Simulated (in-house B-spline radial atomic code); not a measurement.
# Bk⁵³⁺: ionisation energy by several methods

How far do functionals differ on the ionisation energy of Bk⁵³⁺? Each run solves Bk⁵³⁺ and then the next ion ([Kr] 4d7).

The numbers are computed with in-house B-spline radial atomic code version 1 (scalar-relativistic (X2C), several functionals, spin-polarised; spherical all-electron atom at the radial basis limit), except any that are marked as measured or tabulated.

## (1) What is computed

- element: berkelium (Z = 97)
- charge: +53
- electrons: 44
- configuration: [Kr] 4d8
- nucleus: Fermi, rms radius 5.815 fm

The outer shells:

[Kr] 4d8
```
[Kr] core
4d [↑↓][↑↓][↑↓][↑ ][↑ ]
```

Where spins are not typed, each open shell is filled with up spins first.

## (2) BLYP

Settings, as recorded:

```ini
Z = 97
electrons = 44.0
configuration = [Kr] 4d8
hamiltonian = x2c
method = b88,lyp
spin_polarised = True
nucleus = fermi
rms_radius = 5.815319278795736
mass_number = 247
atomic_mass = 247.070305889
speed_of_light = 137.035999084
```

Main fields of the result record, rounded:

```text
{
  "status": "converged",
  "scf [iteration, energy, orbital gradient]": [
    [1, -29908.5827153, 13.0],
    [2, -30055.3735798, 2.0],
    [3, -30060.6598518, 0.799],
    [4, -30061.5093373, 0.318],
    [5, -30061.6618436, 0.0639],
    [6, -30061.6688096, 0.0004],
    [7, -30061.6688099, 8.13e-06],
    [8, -30061.6688099, 2.83e-07]
  ],
  "energy [hartree]": {"total": -30061.66881, "kinetic": 38481.8945633, "nuclear": -74285.0369157, "coulomb": 6167.74075428, "xc": -426.267211835},
  "orbitals [hartree, bohr; first row names the columns]": [
    ["name", "occ", "eps", "<r>", "<r^2>", "<1/r>", "r_max"],
    ["1s up", 1.0, -4930.5083, 0.011623, 0.00019748, 159.13, 0.0062511],
    ["1s down", 1.0, -4930.5064, 0.011623, 0.00019748, 159.13, 0.0062511],
    ["2s up", 1.0, -1021.6398, 0.051744, 0.0032496, 38.426, 0.044198],
    ["2s down", 1.0, -1021.5248, 0.051741, 0.0032494, 38.429, 0.044195],
    ["2p up", 3.0, -858.41403, 0.049042, 0.0029693, 26.65, 0.037598],
    ["2p down", 3.0, -858.31433, 0.049039, 0.0029689, 26.652, 0.037595],
    ["3s up", 1.0, -334.75323, 0.13469, 0.020915, 13.542, 0.12597],
    ["3s down", 1.0, -334.69666, 0.13468, 0.02091, 13.542, 0.12597],
    ["3p up", 3.0, -289.51763, 0.13901, 0.022521, 10.466, 0.12898],
    ["3p down", 3.0, -289.45553, 0.13899, 0.022512, 10.467, 0.12898],
    ["3d up", 5.0, -250.94305, 0.12761, 0.018969, 9.3544, 0.10595],
    ["3d down", 5.0, -250.84664, 0.12761, 0.018965, 9.3539, 0.10598],
    ["4s up", 1.0, -150.19135, 0.27513, 0.085476, 6.1433, 0.27044],
    ["4s down", 1.0, -149.93837, 0.27515, 0.085494, 6.1429, 0.27041],
    ["4p up", 3.0, -133.91253, 0.29036, 0.09573, 5.06, 0.28578],
    ["4p down", 3.0, -133.664, 0.29044, 0.095783, 5.0581, 0.28577],
    ["4d up", 5.0, -118.77114, 0.29122, 0.097173, 4.5834, 0.28302],
    ["4d down", 3.0, -118.52092, 0.29131, 0.097245, 4.5822, 0.28302]
  ],
  "sum_r [bohr^k]": {"-1": 817.759, "1": 7.423139, "2": 1.914414},
  "radius_at_0.001 [bohr]": 0.8311,
  "radius_enclosing [bohr]": {"0.5": 0.1339, "0.9": 0.3447, "0.99": 0.4868},
  "slater [hartree]": {
    "F0(4p up,4p up)": 3.0873,
    "F2(4p up,4p up)": 1.589,
    "F0(4p up,4p down)": 3.0869,
    "F2(4p up,4p down)": 1.5888,
    "F0(4p up,4d up)": 3.0784,
    "F2(4p up,4d up)": 1.5611,
    "G1(4p up,4d up)": 1.9406,
    "G3(4p up,4d up)": 1.2432,
    "F0(4p up,4d down)": 3.0779,
    "F2(4p up,4d down)": 1.5608,
    "F0(4p down,4p down)": 3.0865,
    "F2(4p down,4p down)": 1.5885,
    "F0(4p down,4d up)": 3.078,
    "F2(4p down,4d up)": 1.561,
    "F0(4p down,4d down)": 3.0775,
    "F2(4p down,4d down)": 1.5606,
    "G1(4p down,4d down)": 1.9401,
    "G3(4p down,4d down)": 1.2426,
    "F0(4d up,4d up)": 3.0802,
    "F2(4d up,4d up)": 1.5586,
    "F4(4d up,4d up)": 1.0619,
    "F0(4d up,4d down)": 3.0797,
    "F2(4d up,4d down)": 1.5582,
    "F4(4d up,4d down)": 1.0616,
    "F0(4d down,4d down)": 3.0792,
    "F2(4d down,4d down)": 1.5578,
    "F4(4d down,4d down)": 1.0613
  },
  "ionisation_energy [hartree]": 119.931098
}
```

Run time: 0.25 s. Hardware: 1 thread, shared host.

The run also solves the next ion with the same method; the record keeps the difference, ionisation_energy. radius_at_0.001 is where the density falls to 0.001 electrons per bohr³.

Radial density 4πr²n(r) and radial functions P(r) = rR(r):

| r (bohr) | 4πr²n | 4p down | 4d down |
| --- | --- | --- | --- |
| 0.00105 | 52.61 | 0.0256 | 0.0001 |
| 0.00151 | 73.42 | 0.0419 | 0.0003 |
| 0.00217 | 98.45 | 0.0690 | 0.0008 |
| 0.00311 | 124.7 | 0.1135 | 0.0020 |
| 0.00447 | 146.5 | 0.1863 | 0.0051 |
| 0.00642 | 155.0 | 0.3004 | 0.0127 |
| 0.00922 | 145.2 | 0.4683 | 0.0311 |
| 0.0132 | 127.3 | 0.6864 | 0.0739 |
| 0.0190 | 129.7 | 0.9149 | 0.1698 |
| 0.0273 | 167.9 | 1.0167 | 0.3624 |
| 0.0392 | 193.9 | 0.7628 | 0.6930 |
| 0.0563 | 162.8 | -0.0241 | 1.1215 |
| 0.0809 | 157.8 | -1.0564 | 1.3734 |
| 0.116 | 175.8 | -1.2946 | 0.9176 |
| 0.167 | 97.41 | 0.1132 | -0.5087 |
| 0.240 | 79.33 | 1.9275 | -1.9288 |
| 0.344 | 57.66 | 1.9270 | -1.8722 |
| 0.494 | 7.893 | 0.6896 | -0.7487 |
| 0.710 | 0.1217 | 0.0760 | -0.1024 |
| 1.02 | 0.0001026 | 0.0017 | -0.0033 |

On the record's full grid the radial density has clear maxima near r = 0.0064, 0.039, 0.12, 0.29 bohr.

## (3) exchange-only LDA

The settings differ from step 2 so:

```diff
@@ -4,3 +4,3 @@
 hamiltonian = x2c
-method = b88,lyp
+method = lda,
 spin_polarised = True
```

Results of the run:

```text
{
  "status": "converged",
  "scf [iteration, energy, orbital gradient]": [
    [1, -29882.517177, 13.0],
    [2, -30028.5538665, 2.05],
    [3, -30033.9523914, 0.814],
    [4, -30034.8151898, 0.323],
    [5, -30034.9687402, 0.0659],
    [6, -30034.9759491, 0.000403],
    [7, -30034.9759494, 8.25e-06],
    [8, -30034.9759494, 2.21e-07]
  ],
  "energy [hartree]": {"total": -30034.9759494, "kinetic": 38428.4184503, "nuclear": -74229.9169544, "coulomb": 6165.88040139, "xc": -399.3578467},
  "orbitals [hartree, bohr; first row names the columns]": [
    ["name", "occ", "eps", "<r>"],
    ["1s up", 1.0, -4925.5627, 0.011635],
    ["1s down", 1.0, -4925.558, 0.011635],
    ["2s up", 1.0, -1020.6344, 0.051784],
    ["2s down", 1.0, -1020.5192, 0.051782],
    ["2p up", 3.0, -858.02952, 0.049055],
    ["2p down", 3.0, -857.92767, 0.049053],
    ["3s up", 1.0, -334.40415, 0.13481],
    ["3s down", 1.0, -334.3269, 0.13479],
    ["3p up", 3.0, -289.34207, 0.13908],
    ["3p down", 3.0, -289.25941, 0.13906],
    ["3d up", 5.0, -250.80831, 0.12766],
    ["3d down", 5.0, -250.70151, 0.12765],
    ["4s up", 1.0, -149.9832, 0.27525],
    ["4s down", 1.0, -149.7383, 0.27527],
    ["4p up", 3.0, -133.75391, 0.29045],
    ["4p down", 3.0, -133.51348, 0.29052],
    ["4d up", 5.0, -118.64841, 0.29122],
    ["4d down", 3.0, -118.40619, 0.29131]
  ],
  "sum_r [bohr^k]": {"-1": 817.0439, "1": 7.425116, "2": 1.91545},
  "ionisation_energy [hartree]": 119.818655
}
```

It took 0.18 s on 1 thread, shared host.

## (4) BP86

The settings differ from step 3 so:

```diff
@@ -4,3 +4,3 @@
 hamiltonian = x2c
-method = lda,
+method = b88,p86
 spin_polarised = True
```

Results of the run:

```text
{
  "status": "converged",
  "scf [iteration, energy, orbital gradient]": [
    [1, -29909.5990131, 13.0],
    [2, -30056.5133827, 1.98],
    [3, -30061.7429877, 0.793],
    [4, -30062.5856657, 0.317],
    [5, -30062.7377283, 0.0631],
    [6, -30062.744558, 0.000422],
    [7, -30062.7445583, 8.53e-06],
    [8, -30062.7445583, 2.72e-07]
  ],
  "energy [hartree]": {"total": -30062.7445583, "kinetic": 38482.9791782, "nuclear": -74286.324526, "coulomb": 6167.95959868, "xc": -427.358809254},
  "orbitals [hartree, bohr; first row names the columns]": [
    ["name", "occ", "eps", "<r>"],
    ["1s up", 1.0, -4930.62, 0.011623],
    ["1s down", 1.0, -4930.618, 0.011623],
    ["2s up", 1.0, -1021.6553, 0.051743],
    ["2s down", 1.0, -1021.5412, 0.05174],
    ["2p up", 3.0, -858.4268, 0.049041],
    ["2p down", 3.0, -858.32795, 0.049038],
    ["3s up", 1.0, -334.78328, 0.13468],
    ["3s down", 1.0, -334.7277, 0.13467],
    ["3p up", 3.0, -289.54154, 0.139],
    ["3p down", 3.0, -289.48053, 0.13897],
    ["3d up", 5.0, -250.95797, 0.12761],
    ["3d down", 5.0, -250.86279, 0.12761],
    ["4s up", 1.0, -150.22507, 0.27513],
    ["4s down", 1.0, -149.97997, 0.27516],
    ["4p up", 3.0, -133.94553, 0.29031],
    ["4p down", 3.0, -133.70578, 0.29041],
    ["4d up", 5.0, -118.79351, 0.29116],
    ["4d down", 3.0, -118.55217, 0.29128]
  ],
  "sum_r [bohr^k]": {"-1": 817.7733, "1": 7.4224, "2": 1.913778},
  "ionisation_energy [hartree]": 119.963342
}
```

Wall time 0.2 s (1 thread, shared host).

## (5) PBEsol

The settings differ from step 4 so:

```diff
@@ -4,3 +4,3 @@
 hamiltonian = x2c
-method = b88,p86
+method = pbesol
 spin_polarised = True
```

Results of the run:

```text
{
  "status": "converged",
  "scf [iteration, energy, orbital gradient]": [
    [1, -29898.5099277, 13.0],
    [2, -30045.0494304, 2.0],
    [3, -30050.3256846, 0.799],
    [4, -30051.1736927, 0.319],
    [5, -30051.3260356, 0.064],
    [6, -30051.3329775, 0.000413],
    [7, -30051.3329778, 7.81e-06],
    [8, -30051.3329778, 2.33e-07]
  ],
  "energy [hartree]": {"total": -30051.3329778, "kinetic": 38459.3062888, "nuclear": -74261.7593035, "coulomb": 6166.9584178, "xc": -415.838380897},
  "orbitals [hartree, bohr; first row names the columns]": [
    ["name", "occ", "eps", "<r>"],
    ["1s up", 1.0, -4928.2227, 0.011628],
    ["1s down", 1.0, -4928.2198, 0.011628],
    ["2s up", 1.0, -1021.2244, 0.051761],
    ["2s down", 1.0, -1021.1096, 0.051759],
    ["2p up", 3.0, -858.22385, 0.04905],
    ["2p down", 3.0, -858.12382, 0.049048],
    ["3s up", 1.0, -334.65213, 0.13473],
    ["3s down", 1.0, -334.58905, 0.13472],
    ["3p up", 3.0, -289.47572, 0.13904],
    ["3p down", 3.0, -289.407, 0.13901],
    ["3d up", 5.0, -250.92394, 0.12763],
    ["3d down", 5.0, -250.82424, 0.12762],
    ["4s up", 1.0, -150.16089, 0.27518],
    ["4s down", 1.0, -149.91689, 0.2752],
    ["4p up", 3.0, -133.89921, 0.29037],
    ["4p down", 3.0, -133.66016, 0.29045],
    ["4d up", 5.0, -118.76793, 0.29118],
    ["4d down", 3.0, -118.52665, 0.29129]
  ],
  "sum_r [bohr^k]": {"-1": 817.4629, "1": 7.423553, "2": 1.914447},
  "ionisation_energy [hartree]": 119.938012
}
```

Wall time 0.32 s (1 thread, shared host).

## (6) Hartree-Fock

The settings differ from step 5 so:

```diff
@@ -4,3 +4,3 @@
 hamiltonian = x2c
-method = pbesol
+method = hf
 spin_polarised = True
```

Results of the run:

```text
{
  "status": "converged",
  "scf [iteration, energy, orbital gradient]": [
    [1, -29900.1156756, 13.0],
    [2, -30049.84153, 1.64],
    [3, -30052.7791008, 0.692],
    [4, -30053.3072587, 0.293],
    [5, -30053.4203771, 0.0447],
    [6, -30053.4230671, 0.000381],
    [7, -30053.4230673, 1.14e-05],
    [8, -30053.4230673, 4.63e-07]
  ],
  "energy [hartree]": {"total": -30053.4230673, "kinetic": 38452.2352311, "nuclear": -74254.6178105, "coulomb": 6164.65158134, "exact_exchange": -415.692069218},
  "orbitals [hartree, bohr; first row names the columns]": [
    ["name", "occ", "eps", "<r>"],
    ["1s up", 1.0, -4965.5918, 0.011618],
    ["1s down", 1.0, -4965.5862, 0.011618],
    ["2s up", 1.0, -1035.4143, 0.051711],
    ["2s down", 1.0, -1035.1884, 0.051706],
    ["2p up", 3.0, -869.76527, 0.049049],
    ["2p down", 3.0, -869.51588, 0.049041],
    ["3s up", 1.0, -341.38204, 0.13445],
    ["3s down", 1.0, -341.27717, 0.13441],
    ["3p up", 3.0, -294.90876, 0.13876],
    ["3p down", 3.0, -294.78497, 0.13868],
    ["3d up", 5.0, -255.05807, 0.12735],
    ["3d down", 5.0, -254.80494, 0.12753],
    ["4s up", 1.0, -153.31467, 0.27553],
    ["4s down", 1.0, -152.68763, 0.2756],
    ["4p up", 3.0, -136.44352, 0.29035],
    ["4p down", 3.0, -135.70901, 0.29067],
    ["4d up", 5.0, -120.30681, 0.29174],
    ["4d down", 3.0, -119.93004, 0.2918]
  ],
  "sum_r [bohr^k]": {"-1": 817.3373, "1": 7.424837, "2": 1.915412},
  "ionisation_energy [hartree]": 119.872394
}
```

Run time: 0.3 s. Hardware: 1 thread, shared host.

## (7) Results

| method | rung | total energy (hartree) | ΔSCF (eV) | −ε highest (eV) | ΔSCF less tabulated (eV) |
| --- | --- | --- | --- | --- | --- |
| exchange-only LDA | LDA | -30034.9759 | 3260.43 | 3222.00 (4d down) | +28.43 |
| BLYP | GGA | -30061.6688 | 3263.49 | 3225.12 (4d down) | +31.49 |
| BP86 | GGA | -30062.7446 | 3264.37 | 3225.97 (4d down) | +32.37 |
| PBEsol | GGA | -30051.3330 | 3263.68 | 3225.27 (4d down) | +31.68 |
| Hartree-Fock | Hartree-Fock | -30053.4231 | 3261.89 | 3263.46 (4d down) | +29.89 |

**Reading.** Tables give 3232 ± 5 eV (tabulated theoretical; NIST Atomic Spectra Database) for the ionisation energy. exchange-only LDA misses by +28.43 eV, the least, and BP86 by +32.37 eV (1.0 %), the most. All methods miss on the same side by much the same amount, which points to something that they share. Relativistic terms that these runs lack can be as large as the gaps between close methods, so the nearest may be so by luck. Spin-orbit coupling is left out. Open shells are averaged (over orientations, and over spins where the run is restricted), while tables refer to the lowest levels.

Members of this set that are not shown: 2 used exact exchange with fractional occupations of an open shell, which is unsound here.

What each method cost (CPU seconds, one thread, shared host; runs marked * also made radial tables):

| method | CPU time | miss (eV) |
| --- | --- | --- |
| exchange-only LDA | 0.18 s | +28.43 |
| BP86 | 0.2 s | +32.37 |
| BLYP* | 0.25 s | +31.49 |
| Hartree-Fock | 0.3 s | +29.89 |
| PBEsol | 0.31 s | +31.68 |
